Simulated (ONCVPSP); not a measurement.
# Pseudopotential generation for N: ONCV, LDA (Perdew-Wang 92)

Aim: build the potential from the settings below, then test how well it stands in for the atom: other configurations, scattering, ghost states and the plane-wave cutoff that it needs.

The numbers are computed with ONCVPSP 4.0.1 (LDA (Perdew-Wang 92), scalar-relativistic, spin-unpolarised reference atom).

**1. Settings**

Typed settings, in words:

* element: nitrogen (N, Z = 7)
* type: optimised norm-conserving Vanderbilt (ONCV)
* frozen core: [He]
* valence charge: 5
* reference configuration: 2s2 2p3
* partial waves: 2s: rc 0.70 bohr, ncon 5, nbas 8, qcut 8 1/bohr, 2 projectors, debl 2 Ha; 2p: rc 1.50 bohr, ncon 5, nbas 10, qcut 9.4 1/bohr, 2 projectors, debl 1.5 Ha; d scattering state at 0.03 Ha: rc 1.35 bohr, ncon 4, nbas 7, qcut 8 1/bohr, 3 projectors, debl 3.6 Ha
* local potential: polynomial inside 0.65 bohr (lpopt 3, dvloc0 -1 Ha)
* core correction: not asked for

An earlier all-electron run gives the scale for the radii.

All-electron outer shells of the reference configuration (LDA (PZ), scalar-relativistic, ld1.x):

```
shell  level (eV)  outermost node (bohr)  outermost maximum (bohr)
   1s     -381.53                      –                      0.15
   2s      -18.42                   0.32                      1.02
   2p       -7.24                      –                      0.97
```

**2. Generating the potential**

File N.dat:

```
# ATOM AND REFERENCE CONFIGURATION
# atsym  z   nc   nv     iexc    psfile
  N 7.00    1    2  -001012      upf
#
#   n    l    f
    1    0    2.00
    2    0    2.00
    2    1    3.00
#
# PSEUDOPOTENTIAL AND OPTIMIZATION
# lmax
    2
#
#   l,   rc,      ep,       ncon, nbas, qcut
    0    0.70    0.00    5    8    8.00
    1    1.50    0.00    5   10    9.40
    2    1.35    0.03    4    7    8.00
#
# LOCAL POTENTIAL
# lloc, lpopt,  rc(5),   dvloc0
    4    3    0.65   -1.00
#
# VANDERBILT-KLEINMAN-BYLANDER PROJECTORs
# l, nproj, debl
    0    2    2.00
    1    2    1.50
    2    3    3.60
#
# MODEL CORE CHARGE
# icmod, fcfact, rcfact
    0    0.00    0.00
#
# LOG DERIVATIVE ANALYSIS
# epsh1, epsh2, depsh
   -2.00    5.00    0.02
#
# OUTPUT GRID
# rlmax, drl
    6.00    0.01
#
# TEST CONFIGURATIONS
# ncnf
    4
# nvcnf
#   n    l    f
    2
    2    0    2.00
    2    1    2.00
#
    2
    2    0    2.00
    2    1    1.00
#
    2
    2    0    2.00
    2    1    0.00
#
    2
    2    0    1.00
    2    1    4.00
#
```

Launch:

```sh
$ oncvpsp.x < N.dat > N.out
```

Output in N.out (without the consistency checks and plot data):

```text
ONCVPSP  (Optimized Norm-Conservinng Vanderbilt PSeudopotential)
scalar-relativistic version 4.0.1

#   n    l    f        energy (Ha)
    1    0    2.00    -1.4020212E+01
    2    0    2.00    -6.7696345E-01
    2    1    3.00    -2.6603821E-01

Reference configufation results
  iterations    22
  all-electron total energy (Ha)   -5.40545669D+01

Begin loop to  construct optimized pseudo wave functions
and semi-local pseudopoentials for all angular momenta

   Wellstate for l =  0  n =  3
     eigenvalue =   1.3230
     asymptotic potential =   1.8230
     half-point radius =  2.2984

Calculating optimized projector #   1

 for l=   0

    Fraction of norm inside rc  0.112722
    Optimizing pswf for qcut=   8.01 a_B^-1,  ecut=  32.11 Ha
    Residual kinetic energy error=  2.01D-02 Ha

    Energy error per electron        Cutoff
         Ha          eV             Ha
         0.01000     0.27211      115.49
         0.00100     0.02721      300.90
         0.00010     0.00272      353.01
         0.00001     0.00027      393.87

Calculating optimized projector #   2

 for l=   0

    Fraction of norm inside rc  0.053716
    Optimizing pswf for qcut=   8.01 a_B^-1,  ecut=  32.11 Ha
    Residual kinetic energy error=  3.16D-03 Ha

    Energy error per electron        Cutoff
         Ha          eV             Ha
         0.01000     0.27211       20.95
         0.00100     0.02721      331.55
         0.00010     0.00272      447.58
         0.00001     0.00027      500.73

   Wellstate for l =  1  n =  3
     eigenvalue =   1.2340
     asymptotic potential =   1.7340
     half-point radius =  2.5462

Calculating optimized projector #   1

 for l=   1

    Fraction of norm inside rc  0.601873
    Optimizing pswf for qcut=   9.40 a_B^-1,  ecut=  44.18 Ha
    Residual kinetic energy error=  1.47D-06 Ha

    Energy error per electron        Cutoff
         Ha          eV             Ha
         0.01000     0.27211       21.72
         0.00100     0.02721       29.37
         0.00010     0.00272       35.44
         0.00001     0.00027       40.17

Calculating optimized projector #   2

 for l=   1

    Fraction of norm inside rc  0.215478
    Optimizing pswf for qcut=   9.40 a_B^-1,  ecut=  44.18 Ha
    Residual kinetic energy error=  8.19D-06 Ha

    Energy error per electron        Cutoff
         Ha          eV             Ha
         0.01000     0.27211       24.00
         0.00100     0.02721       32.12
         0.00010     0.00272       38.33
         0.00001     0.00027       43.94

   Wellstate for l =  2  n =  3
     eigenvalue =   0.0300
     asymptotic potential =   0.5300
     half-point radius = 61.6338

   Wellstate for l =  2  n =  5
     eigenvalue =   3.6300
     asymptotic potential =   4.1300
     half-point radius =  3.3667

   Wellstate for l =  2  n =  6
     eigenvalue =   7.2300
     asymptotic potential =   7.7300
     half-point radius =  2.9452

Calculating optimized projector #   1

 for l=   2

    Fraction of norm inside rc  0.000003
    Optimizing pswf for qcut=   7.99 a_B^-1,  ecut=  31.93 Ha
    Residual kinetic energy error=  3.90D-07 Ha

    Energy error per electron        Cutoff
         Ha          eV             Ha
         0.01000     0.27211        0.00
         0.00100     0.02721        0.05
         0.00010     0.00272        0.18
         0.00001     0.00027        0.82

Calculating optimized projector #   2

 for l=   2

    Fraction of norm inside rc  0.129717
    Optimizing pswf for qcut=   7.99 a_B^-1,  ecut=  31.93 Ha
    Residual kinetic energy error=  1.32D-04 Ha

    Energy error per electron        Cutoff
         Ha          eV             Ha
         0.01000     0.27211       15.43
         0.00100     0.02721       24.50
         0.00010     0.00272       32.99
         0.00001     0.00027       67.40

Calculating optimized projector #   3

 for l=   2

    Fraction of norm inside rc  0.084795
    Optimizing pswf for qcut=   7.99 a_B^-1,  ecut=  31.93 Ha
    Residual kinetic energy error=  1.06D-03 Ha

    Energy error per electron        Cutoff
         Ha          eV             Ha
         0.01000     0.27211       23.01
         0.00100     0.02721       32.09
         0.00010     0.00272       40.55
         0.00001     0.00027       96.26

Construct Vanderbilt / Kleinmman-Bylander projectors

B matrix Hermiticity error, ll=   0
   1   2    8.3782E-05

  Orthonormal projector coefficients -1.4373E+02  1.0232E+01

B matrix Hermiticity error, ll=   1
   1   2    7.7638E-05

  Orthonormal projector coefficients -1.8773E+00 -1.2816E+00

B matrix Hermiticity error, ll=   2
   1   2   -3.3187E-07
   1   3    5.6313E-07
   2   3    1.2191E-04

  Orthonormal projector coefficients -4.4376E+00  3.1886E+00 -1.2306E+00

Pseudoatom total energy   -9.606674

Diagnostic tests using Vanderbilt-Kleinman-Bylander pseudopotentials
  1 or more projectors used as specified by nproj input data

   l    rcore       rmatch      e in        delta e   norm test  slope test

   0   0.7004018   0.7216675  -0.6769634   0.0000068   1.0000497   1.0000360
   0   0.7004018   0.7216675   1.3230365   0.0000908   1.0002289   1.0002289

   1   1.5062212   1.5519534  -0.2660382  -0.0000024   1.0000268   1.0000364
   1   1.5062212   1.5519534   1.2339618   0.0000024   1.0001071   1.0001071

   2   1.3524621   1.3935258   0.0300000   0.0000109   1.0000480   1.0000480
   2   1.3524621   1.3935258   3.6300000   0.0000454   1.0001313   1.0001313
   2   1.3524621   1.3935258   7.2300000   0.0000230   1.0002488   1.0002488

 Testing for bound ghosts
   n   l    E NL Schr. Eq   E Basis Diag.   E Cutoff

       0                      -11.638725    528.77  WARNING - GHOST(-)
   1   0       -0.676957       -0.380899    528.77

   2   1       -0.266041       -0.258722    220.04

 Testing for highly-localized positive-energy ghosts
       l    <radius>/rc     E Basis Diag.   E Cutoff

       0        0.507550      200.038845    528.77  WARNING - GHOST(+)

Test configuration 0

   n   l     f        eae           eps        diff
   1   0  2.0000  -14.02021223
   2   0  2.0000   -0.67696345   -0.67695663    6.82D-06
   2   1  3.0000   -0.26603821   -0.26604064   -2.43D-06

    Total energies and differences
      AE_ref= -5.40545669D+01  AE_tst= -5.40545669D+01  dif=  0.00D+00
      PS_ref= -9.60667377D+00  PS_tst= -9.60667377D+00  dif=  1.24D-14
      PSP excitation error= -1.24D-14

Test configuration 1

   n   l     f        eae           eps        diff
   1   0  2.0000  -14.64322031
   2   0  2.0000   -1.18520382   -1.18503170    1.72D-04
   2   1  2.0000   -0.76502799   -0.76368461    1.34D-03

    Total energies and differences
      AE_ref= -5.40545669D+01  AE_tst= -5.35499663D+01  dif=  5.05D-01
      PS_ref= -9.60667377D+00  PS_tst= -9.10250716D+00  dif=  5.04D-01
      PSP excitation error=  4.34D-04

Test configuration 2

   n   l     f        eae           eps        diff
   1   0  2.0000  -15.45785262
   2   0  2.0000   -1.79689495   -1.79397787    2.92D-03
   2   1  1.0000   -1.38248897   -1.37502586    7.46D-03

    Total energies and differences
      AE_ref= -5.40545669D+01  AE_tst= -5.24852504D+01  dif=  1.57D+00
      PS_ref= -9.60667377D+00  PS_tst= -8.04155374D+00  dif=  1.57D+00
      PSP excitation error=  4.20D-03

Test configuration 3

   n   l     f        eae           eps        diff
   1   0  2.0000  -16.44732555
   2   0  2.0000   -2.49138995   -2.47836559    1.30D-02

    Total energies and differences
      AE_ref= -5.40545669D+01  AE_tst= -5.07517974D+01  dif=  3.30D+00
      PS_ref= -9.60667377D+00  PS_tst= -6.32306534D+00  dif=  3.28D+00
      PSP excitation error=  1.92D-02

Test configuration 4

   n   l     f        eae           eps        diff
   1   0  2.0000  -14.04622510
   2   0  1.0000   -0.69320926   -0.69253844    6.71D-04
   2   1  4.0000   -0.28062018   -0.28102436   -4.04D-04

    Total energies and differences
      AE_ref= -5.40545669D+01  AE_tst= -5.36428091D+01  dif=  4.12D-01
      PS_ref= -9.60667377D+00  PS_tst= -9.19544922D+00  dif=  4.11D-01
      PSP excitation error=  5.33D-04
```

Run time: 4.3 s. Hardware: 1 thread, shared host.

Partial waves on a coarse radial grid (AE all-electron, PS pseudo):

```tsv
r (bohr)	2p AE	2p PS	2s AE	2s PS
0.075	0.0448	0.0207	-0.3500	0.0716
0.150	0.1407	0.0796	-0.3718	0.1288
0.225	0.2529	0.1694	-0.2421	0.2000
0.300	0.3634	0.2789	-0.0537	0.2866
0.375	0.4634	0.3958	0.1447	0.3536
0.450	0.5492	0.5082	0.3288	0.4124
0.525	0.6197	0.6066	0.4874	0.5039
0.600	0.6755	0.6852	0.6172	0.6180
0.675	0.7175	0.7416	0.7180	0.7180
0.750	0.7473	0.7770	0.7922	0.7922
0.825	0.7664	0.7949	0.8431	0.8430
0.900	0.7765	0.7994	0.8739	0.8739
0.975	0.7790	0.7947	0.8881	0.8881
1.050	0.7753	0.7843	0.8888	0.8887
1.125	0.7666	0.7708	0.8787	0.8787
1.200	0.7538	0.7553	0.8603	0.8603
1.275	0.7380	0.7383	0.8356	0.8355
1.350	0.7197	0.7197	0.8062	0.8062
1.425	0.6997	0.6996	0.7735	0.7735
1.500	0.6783	0.6783	0.7387	0.7387
1.575	0.6561	0.6560	0.7027	0.7026
1.650	0.6333	0.6333	0.6661	0.6661
1.725	0.6102	0.6102	0.6295	0.6295
1.800	0.5871	0.5871	0.5934	0.5934
1.875	0.5641	0.5641	0.5581	0.5581
1.950	0.5413	0.5413	0.5238	0.5238
```

**3. Transferability, from the output's test configurations**

Energies count from the reference configuration 2s2 2p3; the error is all-electron less pseudo.

| valence configuration | charge | ΔE all-electron (eV) | error AE − PS (meV) |
| --- | --- | --- | --- |
| 2s2 2p2 | +1 | 13.731 | +12 |
| 2s2 2p1 | +2 | 42.703 | +114 |
| 2s2 2p0 | +3 | 89.874 | +522 |
| 2s1 2p4 | 0 | 11.204 | +15 |

**4. Does it scatter like the atom?**

Taken from the files of the generation run. The phase is arctan(r·R′/R) of the radial function R, unwrapped, with energies in Ha. A pole is an energy at which the radial function vanishes at the test radius. The pseudo phase is shifted by a multiple of π to meet the all-electron one at the reference energy. Levels narrower than the energy grid can be missing from the poles. The last column is the largest difference on the grid between −0.5 and +0.5 Ha.

```tsv
channel	radius (bohr)	reference (Ha)	poles AE	poles PS	window around the reference with phases within 0.05 rad (Ha)	largest difference near zero (rad)
s	0.71	-0.68	none	none	the whole range	0.000
p	1.52	-0.27	0.70	0.70	the whole range	0.000
d	1.37	0.03	none	none	the whole range	0.000
```

Phases (rad) along the scan:

```tsv
E (Ha)	d AE	d PS	p AE	p PS
-1.98	1.159	1.159	0.981	0.981
-1.62	1.126	1.126	0.837	0.837
-1.26	1.085	1.085	0.574	0.574
-0.90	1.033	1.033	0.060	0.060
-0.54	0.967	0.967	-0.645	-0.645
-0.18	0.878	0.879	-1.118	-1.118
0.18	0.758	0.758	-1.367	-1.367
0.54	0.588	0.588	-1.519	-1.519
0.90	0.349	0.349	-1.630	-1.630
1.26	0.031	0.031	-1.728	-1.728
1.62	-0.326	-0.326	-1.832	-1.832
1.98	-0.644	-0.644	-1.964	-1.964
2.34	-0.885	-0.885	-2.162	-2.162
2.70	-1.057	-1.057	-2.510	-2.510
3.06	-1.180	-1.180	-3.102	-3.103
3.42	-1.270	-1.270	-3.711	-3.712
3.78	-1.340	-1.340	-4.073	-4.074
4.14	-1.395	-1.395	-4.269	-4.269
4.50	-1.441	-1.441	-4.387	-4.387
4.86	-1.480	-1.480	-4.465	-4.465
```

**5. Convergence and ghost test**

From the same output: the cutoffs (Ha) at which the residual kinetic energy of the hardest occupied pseudo-wave falls to 1 and 0.1 mHa per electron are 301 Ha and 353 Ha.

The program's own ghost test: GHOST(-) flagged for s at -316.7 eV; GHOST(+) flagged for s at 5443.3 eV.

Cutoff (Ha) at which the first wave of each channel reaches a given error (Ha per electron):

```tsv
error	s	p	d
1.0e-02	115.5	21.7	0.0
3.2e-03	259.4	25.7	0.0
1.0e-03	300.9	29.4	0.0
3.2e-04	331.0	32.6	0.1
1.0e-04	353.0	35.4	0.2
3.2e-05	373.1	37.9	0.4
1.0e-05	393.9	40.2	0.8
```

**6. Results**

| quantity | value |
| --- | --- |
| cutoffs for 1 and 0.1 mHa per electron, occupied waves | 301 Ha and 353 Ha |
| bound ghosts | s at -316.71 eV |
| GHOST(+) flags | s at 5443 eV |
| largest test error (AE − PS) | +522 meV, for 2s2 2p0 |
| largest phase difference near zero energy, channels read | 0.000 rad |

What this shows: It has a bound ghost (s), a state that the atom doesn't have, and that rules the file out. By total energies transferability is poor: the largest error is 522 meV on 89.9 eV, for 2s2 2p0. That test lies far up in energy; among those under 40 eV, nearer to bonding, the largest error is 15 meV. By its cutoff, 301 Ha for the looser tolerance, it is very hard. At the looser tolerance the 2s wave is the slowest; 2p needs 29 Ha. Near zero energy the phases of the channels with partial waves agree within 0.001 rad. The program also flags highly localised states, GHOST(+) (s). All of this concerns the isolated atom, not yet a solid.
